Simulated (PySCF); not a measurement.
# C₆H₉NO: a tour of settings, part 2 of 2

PySCF 2.14.0. Atoms count from 0.

### 4 NMR shieldings: B3LYP/ANO-RCC-VDZP

The job: settings as JSON, then the geometry in Å.

```
{"job": {"kind": "nmr", "xc": "B3LYP", "basis": "ANO-RCC-VDZP", "pop": true}, "charge": 0, "multiplicity": 1}
C     -3.031839     0.900711    -0.283389
C     -2.332291    -0.102168     0.210436
C     -1.224340    -0.800851    -0.522411
C      0.047232    -0.692281     0.250638
C      1.166304    -0.127637    -0.188969
C      2.369450    -0.058870     0.668719
N      3.423394     0.585248     0.101306
O      2.434928    -0.530084     1.785684
H     -2.853567     1.284356    -1.274928
H     -3.816539     1.379173     0.277423
H     -2.525284    -0.468721     1.209670
H     -1.484327    -1.860889    -0.617388
H     -1.105268    -0.378625    -1.521577
H      0.041161    -1.092432     1.256694
H      1.236704     0.295125    -1.181820
H      3.375503     0.996551    -0.812750
H      4.271779     0.683426     0.632754
```

Level: GIAO B3LYP/ANO-RCC-VDZP NMR shielding, non-relativistic, gas phase.

Log:

```text
coarse grid: 14248 points
cycle   1  E = -363.9350929417  dE =  1.216e+00  |g| = 9.158e-01  |ddm| = 5.790e+00
cycle   2  E = -363.0431896194  dE =  8.919e-01  |g| = 2.192e+00  |ddm| = 3.643e+00
cycle   3  E = -364.1005881494  dE = -1.057e+00  |g| = 3.233e-01  |ddm| = 3.144e+00
cycle   4  E = -364.1227909662  dE = -2.220e-02  |g| = 1.234e-01  |ddm| = 4.245e-01
cycle   5  E = -364.1256927627  dE = -2.902e-03  |g| = 3.683e-02  |ddm| = 1.008e-01
cycle   6  E = -364.1259973268  dE = -3.046e-04  |g| = 9.564e-03  |ddm| = 4.047e-02
cycle   7  E = -364.1260158974  dE = -1.857e-05  |g| = 4.370e-03  |ddm| = 1.242e-02
cycle   8  E = -364.1260205818  dE = -4.684e-06  |g| = 1.067e-03  |ddm| = 4.840e-03
final grid: 137800 points
cycle   9  E = -364.1245285779  dE = -3.807e-05  |g| = 7.313e-03  |ddm| = 4.152e-02
cycle  10  E = -364.1245075307  dE =  2.105e-05  |g| = 1.250e-02  |ddm| = 1.699e-02
cycle  11  E = -364.1245399740  dE = -3.244e-05  |g| = 2.672e-03  |ddm| = 1.242e-02
cycle  12  E = -364.1245415370  dE = -1.563e-06  |g| = 1.537e-04  |ddm| = 2.562e-03
cycle  13  E = -364.1245415388  dE = -1.833e-09  |g| = 1.299e-04  |ddm| = 2.416e-04
cycle  14  E = -364.1245415425  dE = -3.675e-09  |g| = 3.052e-05  |ddm| = 1.319e-04
cycle  15  E = -364.1245415427  dE = -2.150e-10  |g| = 1.164e-05  |ddm| = 3.935e-05
converged SCF energy = -364.1245415427

GIAO shielding tensors (ppm)
atom      isotropic    diamagn.    paramagn.     s11        s22        s33       span
  0 C       73.982     247.531    -173.549    -28.005     89.009    160.944    188.949
  1 C       47.562     247.098    -199.536    -68.013     52.961    157.736    225.749
  2 C      142.846     246.182    -103.337    128.489    144.827    155.221     26.732
  3 C       36.633     252.703    -216.070    -78.777     25.762    162.915    241.693
  4 C       65.928     257.230    -191.302    -28.221     92.520    133.484    161.706
  5 C       25.088     249.879    -224.791    -61.789     35.621    101.434    163.223
  6 N      154.116     304.823    -150.707     74.876    146.830    240.644    165.768
  7 O      -12.795     401.845    -414.640   -274.580   -135.895    372.089    646.669
  8 H       26.534      33.911      -7.377     23.228     26.365     30.009      6.781
  9 H       26.654      29.534      -2.880     23.718     25.909     30.335      6.617
 10 H       25.641      31.435      -5.794     23.341     25.354     28.228      4.887
 11 H       28.563      29.972      -1.409     25.552     27.265     32.871      7.319
 12 H       29.097      35.647      -6.549     26.159     30.070     31.062      4.903
 13 H       24.399      35.788     -11.389     21.027     23.890     28.279      7.253
 14 H       26.055      38.424     -12.369     22.729     24.669     30.768      8.039
 15 H       27.183      32.247      -5.064     22.800     26.010     32.739      9.939
 16 H       27.214      28.954      -1.740     23.124     23.891     34.628     11.504
```

It took 27 s on 1 thread of AMD EPYC 9R45, shared host; peak memory 0.75 GiB.

Shifts follow as δ = σ(reference) − σ, with reference shieldings (ppm) from runs at the same level and on the same kind of geometry: ¹H TMS 31.88, ¹³C TMS 185.6, ¹⁵N NH3 273.4, ¹⁷O H2O 331.1. The references are single molecules in the gas phase, so shifts against H2O, NH3, PH3, H3PO4 or CFCl3 are not on the usual liquid scales and can be off by tens of ppm. Atoms listed in one row are averaged.

```csv
atoms,environment,σ (ppm),δ (ppm)
C5,amide carbonyl carbon,25.1,160.6
C3,β carbon of a C=C–C=O unit,36.6,149.0
C1,alkene CH,47.6,138.1
C4,α carbon of a C=C–C=O unit,65.9,119.7
C0,terminal =CH2 carbon,74.0,111.7
C2,allylic sp3 CH2,142.8,42.8
H13,hydrogen on a β carbon of a C=C–C=O unit,24.40,7.48
H10,hydrogen on an alkene CH,25.64,6.24
H14,hydrogen on an α carbon of a C=C–C=O unit,26.05,5.82
H8,hydrogen on a terminal =CH2 carbon,26.53,5.34
H9,hydrogen on a terminal =CH2 carbon,26.65,5.22
H15,hydrogen on an amide-type nitrogen,27.18,4.70
H16,hydrogen on an amide-type nitrogen,27.21,4.66
"H11, H12",hydrogen on an allylic sp3 CH2,28.83,3.05
N6,amide-type nitrogen,154.1,119.3
O7,amide-type carbonyl oxygen,-12.8,343.9
```

Charges from the same density, by scheme (e):

```csv
atoms,Mulliken,IAO,Hirshfeld,ESP fit
C0,0.23,-0.31,-0.11,-0.47
C1,0.16,-0.12,-0.03,0.00
C2,0.26,-0.25,-0.07,-0.10
C3,0.17,-0.07,0.00,0.04
C4,0.05,-0.22,-0.07,-0.44
C5,0.37,0.45,0.17,0.80
N6,0.12,-0.51,-0.18,-0.89
O7,-0.45,-0.53,-0.32,-0.60
```

Mayer bond orders: C0–C1 1.92, C1–C2 1.01, C2–C3 1.01, C3–C4 1.81, C4–C5 1.07, C5–N6 1.23, C5–O7 1.92.

### 5 Shielding tensors: OLYP/pcSseg-1

Same as in step 4 but for these lines:

```diff
@@ -1,2 +1,2 @@
-{"job": {"kind": "nmr", "xc": "B3LYP", "basis": "ANO-RCC-VDZP", "pop": true}, "charge": 0, "multiplicity": 1}
+{"job": {"kind": "nmr", "xc": "OLYP", "basis": "pcSseg-1", "pop": true, "scf": {"conv": 1e-11}}, "charge": 0, "multiplicity": 1}
 C     -3.031839     0.900711    -0.283389
```

Method: GIAO OLYP/pcSseg-1 NMR shielding, non-relativistic, gas phase.

Log:

```text
final grid: 137800 points
cycle   1  E = -363.6151993999  dE =  1.035e+00  |g| = 1.009e+00  |ddm| = 3.777e+00
cycle   2  E = -360.9131404274  dE =  2.702e+00  |g| = 3.044e+00  |ddm| = 7.069e+00
cycle   3  E = -363.7017833185  dE = -2.789e+00  |g| = 7.278e-01  |ddm| = 6.896e+00
cycle   4  E = -363.8262211346  dE = -1.244e-01  |g| = 2.195e-01  |ddm| = 7.583e-01
cycle   5  E = -363.8322032656  dE = -5.982e-03  |g| = 1.296e-01  |ddm| = 2.351e-01
cycle   6  E = -363.8358465246  dE = -3.643e-03  |g| = 3.704e-02  |ddm| = 1.500e-01
cycle   7  E = -363.8360841010  dE = -2.376e-04  |g| = 2.456e-02  |ddm| = 5.456e-02
cycle   8  E = -363.8362481782  dE = -1.641e-04  |g| = 3.627e-03  |ddm| = 2.165e-02
cycle   9  E = -363.8362508963  dE = -2.718e-06  |g| = 9.139e-04  |ddm| = 4.108e-03
cycle  10  E = -363.8362509257  dE = -2.948e-08  |g| = 8.344e-04  |ddm| = 1.680e-03
cycle  11  E = -363.8362510991  dE = -1.733e-07  |g| = 2.718e-04  |ddm| = 9.082e-04
cycle  12  E = -363.8362511179  dE = -1.881e-08  |g| = 5.733e-05  |ddm| = 2.457e-04
cycle  13  E = -363.8362511181  dE = -2.185e-10  |g| = 4.952e-05  |ddm| = 9.779e-05
cycle  14  E = -363.8362511187  dE = -6.337e-10  |g| = 3.499e-06  |ddm| = 4.798e-05
cycle  15  E = -363.8362511187  dE = -1.137e-12  |g| = 4.730e-07  |ddm| = 4.239e-06
converged SCF energy = -363.8362511187

GIAO shielding tensors (ppm)
atom      isotropic    diamagn.    paramagn.     s11        s22        s33       span
  0 C       68.956     251.575    -182.620    -32.739     85.387    154.218    186.957
  1 C       45.788     255.333    -209.545    -65.680     52.627    150.418    216.098
  2 C      136.216     247.903    -111.687    119.911    139.097    149.641     29.730
  3 C       38.017     257.716    -219.699    -71.398     28.693    156.756    228.155
  4 C       62.929     256.175    -193.246    -28.231     87.641    129.377    157.608
  5 C       27.755     246.315    -218.560    -57.523     46.090     94.698    152.221
  6 N      151.712     319.417    -167.705     71.611    145.162    238.365    166.754
  7 O      -37.186     403.930    -441.117   -292.359   -162.740    343.541    635.900
  8 H       26.487      31.986      -5.499     23.494     26.066     29.901      6.407
  9 H       26.572      28.333      -1.761     24.002     25.590     30.123      6.121
 10 H       25.594      31.441      -5.847     23.542     24.988     28.252      4.710
 11 H       28.306      29.453      -1.147     25.411     26.889     32.619      7.208
 12 H       28.962      33.775      -4.813     26.135     29.762     30.987      4.852
 13 H       24.629      34.431      -9.802     21.605     23.673     28.608      7.003
 14 H       26.210      36.893     -10.682     23.338     24.574     30.718      7.380
 15 H       26.995      33.235      -6.240     22.276     26.003     32.706     10.430
 16 H       27.408      28.305      -0.897     23.361     24.018     34.846     11.485
```

Run time: 24 s. Hardware: 1 thread of AMD EPYC 9R45, shared host; peak memory 0.78 GiB.

In short: δ C5 155.6, C3 145.3, C1 137.5, C4 120.4, H13 7.11, H10 6.15 ppm.

### 6 Comparing the runs: NMR shifts

Shifts (ppm) of some atoms, chosen among heavy atoms and hydrogens apart, with basis size and wall time:

```csv
run,C5,C3,C2,H13,H16,N6,O7,functions,time
B3LYP/ANO-RCC-VDZP,160.6,149.0,42.8,7.48,4.66,119.3,343.9,157,27 s
OLYP/pcSseg-1,155.6,145.3,47.1,7.11,4.33,115.3,373.2,181,24 s
```

### 7 What came out

The summary covers parts 1 to 2.

| quantity | value |
| --- | --- |
| lowest singlet (LDA/def2-SVPD) | 3.84 eV (323 nm), f = 0.000 |
| brightest single state of those computed | state 2, 4.68 eV, f = 0.019 |
| lowest triplet | 3.62 eV |
| potential on the surface of density 0.002 e/bohr³, 1st and 99th percentile | -2.00 V and 2.01 V |
| largest coupling of the table (B3LYP/def2-SVP) | ¹J(C,H) C0–H9, 218.9 Hz |
| ¹³C shifts against TMS (B3LYP/ANO-RCC-VDZP) | 160.6, 149.0, 138.1, 119.7, 111.7, 42.8 ppm |
| ¹H shifts against TMS (B3LYP/ANO-RCC-VDZP, means over atoms taken as alike) | 7.48, 6.24, 5.82, 5.34, 5.22, 4.70, 4.66, 3.05 ppm |
| ¹⁵N shifts against NH3 (B3LYP/ANO-RCC-VDZP) | 119.3 ppm |
| ¹⁷O shifts against H2O (B3LYP/ANO-RCC-VDZP) | 343.9 ppm |
| range of the shift of O7 | 343.9 to 373.2 ppm |

In words: Single values in the summary come from the first sound run of each kind (LDA/def2-SVPD; B3LYP/def2-SVP; B3LYP/ANO-RCC-VDZP), which need not be the best level. The lowest singlet, at 3.84 eV, is HOMO→LUMO 1.00 and is dark; of the 3 states computed, the strongest absorption comes from state 2 at 4.68 eV. The lowest triplet lies 0.22 eV below the lowest singlet (triplets in Tamm-Dancoff, singlets in full TDDFT). At LDA/def2-SVPD, counted by nearest atom on the grid, the HOMO lies on O7 75 %; C4 7 %, the LUMO on C3 27 %; C4, C5 about 15 % each. Of the pairs tabulated at B3LYP/def2-SVP, C0–H9 couples most strongly (218.9 Hz; Fermi contact 218.1 Hz). Couplings across rotatable bonds belong to this one conformer; where others are populated, the observed values are averages. At B3LYP/ANO-RCC-VDZP: The largest span, 647 ppm, is at O7, where the paramagnetic term is -415 ppm. Across the 2 runs the shift of O7 moves most, between 343.9 (B3LYP/ANO-RCC-VDZP) and 373.2 ppm (OLYP/pcSseg-1). Couplings from bases without tight functions are rough.
